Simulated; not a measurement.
**U-wB97X/STO-3G run of HO2 (hydroperoxy)**

Aim: the electronic atomisation energy of HO2 (hydroperoxy) at U-wB97X/STO-3G, from 3 runs. 

The calculation is run with an electronic-structure code.

50 further runs of the same task are left out: 16 that didn't finish, 34 set aside as unsound or not needed.

### 1 The structure to begin with

The species is HO2 (3 atoms), meant as a doublet with charge 0. As SMILES, `[O]O`. The coordinates come from a PBE0-D4/def2-TZVP relaxation.

Bond lengths: O1–O2 1.309 Å, O2–H3 0.975 Å. Angles: O1–O2–H3 105.8°.

### 2 A single-point energy at U-wB97X/STO-3G

job.yaml reads:

```yaml
crystal:
  periodic: [false, false, false]
  atoms:
    - symbol: O
      position_ang: [-0.355150, 0.941950, -0.088650]
    - symbol: O
      position_ang: [-0.244540, -0.359400, -0.172440]
    - symbol: H
      position_ang: [0.599690, -0.582550, 0.261090]
basis:
  gaussian:
    orbitals: STO-3G
hamiltonian:
  xc: {name: wB97X}
accuracy: high
magnetization:
  spin_polarized: true
  initial_magnetization: 1
```

Launch:

```bash
$ dft run job.yaml --threads 1 --pin off --max-ram 3480MiB --events-out events.jsonl --progress --plain --runs-dir runs
```

Log:

```text
Warning: RAYON_NUM_THREADS=1 ignored (pool sized by the plan → 1); use --threads N
Functional definition: wB97X
  name "wB97X"
  parameter omega = 0.3/bohr
  parameter cx = 0.157706
  parameter cx1 = 0.726479
  parameter cx2 = 1.04760
  parameter cx3 = -5.70635
  parameter cx4 = 13.2794
  parameter css1 = -4.33879
  parameter css2 = 18.2308
  parameter css3 = -31.7430
  parameter css4 = 17.2901
  parameter cos1 = 2.37031
  parameter cos2 = -11.3995
  parameter cos3 = 6.58405
  parameter cos4 = -3.78132
  exchange = spin_sum(e_x_unif_sr(omega)*poly(b97_u_x, 1 - cx, cx1, cx2, cx3, cx4)) + cx*exact_x_sr(omega)
      + exact_x_lr(omega)
  correlation = spin_sum(e_c_pw_same_spin*poly(b97_u_same, 1, css1, css2, css3, css4))
      + integral(e_c_pw_opposite_spin*poly(b97_u_opposite, 1, cos1, cos2, cos3, cos4))
168 factors; integrals over basis functions are off by at most 3.9e-8 eV
88 factors; integrals over basis functions are off by at most 6.7e-10 eV
mean field evaluation 1: about -4048.0336 eV, gradient 1.5e1 eV
mean field evaluation 2: about -4048.8530 eV, gradient 1.2e1 eV
mean field evaluation 4: about -4049.6462 eV, gradient 5.5e-1 eV
mean field evaluation 8: about -4049.6506 eV, gradient 9.8e-3 eV
mean field evaluation 16: about -4049.6506 eV, gradient 8.7e-7 eV
mean field -4049.65056212 eV, -148.8219132063 hartree, gradient 5.7e-8 eV, S^2 0.750677; 1 other end points of the search recorded, 0 dependent functions left out
reference -4049.65056127 eV, -148.8219131749 hartree; 9, 8 occupied and 2, 3 virtual orbitals, 168 factors
Total energy: -4049.65056127 eV, -148.8219131749 hartree
```

Wall time 3.6 s (1 thread of Arm Neoverse V2, shared host); peak memory 0.24 GiB.

### 3 The H atom at the same level

molecule.yaml reads:

```yaml
crystal:
  periodic: [false, false, false]
  atoms:
    - {symbol: H, position_ang: [0.000000, 0.000000, 0.000000]}
basis:
  gaussian:
    orbitals: STO-3G
total_charge: 0
magnetization:
  spin_polarized: true
  initial_magnetization: 1
hamiltonian:
  xc: {name: wB97X}
accuracy: high
```

Run the same way, it converges to -0.46692 Eh (log not shown).

### 4 The O atom at the same level

run.yaml reads:

```yaml
crystal:
  periodic: [false, false, false]
  atoms:
    - {symbol: O, position_ang: [0.000000, 0.000000, 0.000000]}
basis:
  gaussian:
    orbitals: STO-3G
accuracy: high
magnetization:
  spin_polarized: true
  initial_magnetization: 2
hamiltonian:
  xc: {name: wB97X}
```

Launch:

```bash
$ dft run run.yaml --threads 1 --pin off --max-ram 3480MiB --events-out events.jsonl --progress --plain --runs-dir runs
```

Log, cut to the lines that bear on the results:

```text
Warning: RAYON_NUM_THREADS=1 ignored (pool sized by the plan → 1); use --threads N
[... 2 set-up lines as earlier in the session ...]
[...]
      + exact_x_lr(omega)
[...]
      + integral(e_c_pw_opposite_spin*poly(b97_u_opposite, 1, cos1, cos2, cos3, cos4))
15 factors; integrals over basis functions are off by at most 1.1e-9 eV
15 factors; integrals over basis functions are off by at most 3.1e-10 eV
[...]
mean field -2014.62968044 eV, -74.0362751911 hartree, gradient 0.0e0 eV, S^2 2.000000; 0 other end points of the search recorded, 0 dependent functions left out
reference -2014.62968021 eV, -74.0362751826 hartree; 5, 3 occupied and 0, 2 virtual orbitals, 15 factors
Total energy: -2014.62968021 eV, -74.0362751826 hartree
```

Wall time 0.6 s (1 thread of Arm Neoverse V2, shared host); peak memory 0.13 GiB.

### 5 Summary of results

At U-wB97X/STO-3G:

| quantity | value |
| --- | --- |
| molecule: total energy | -148.82191 Eh |
| molecule: ⟨S²⟩ | 0.751 |
| H atom: total energy | -0.46692 Eh |
| H atom: ⟨S²⟩ | 0.750 |
| O atom: total energy | -74.03628 Eh |
| O atom: ⟨S²⟩ | 2.000 |
| electronic atomisation energy | 7.686 eV |

What this shows: Taking the molecule apart into free atoms costs 7.69 eV (177 kcal/mol), before zero-point energy and without spin-orbit coupling. In a minimal basis such a difference can be off by several eV, whatever the method.
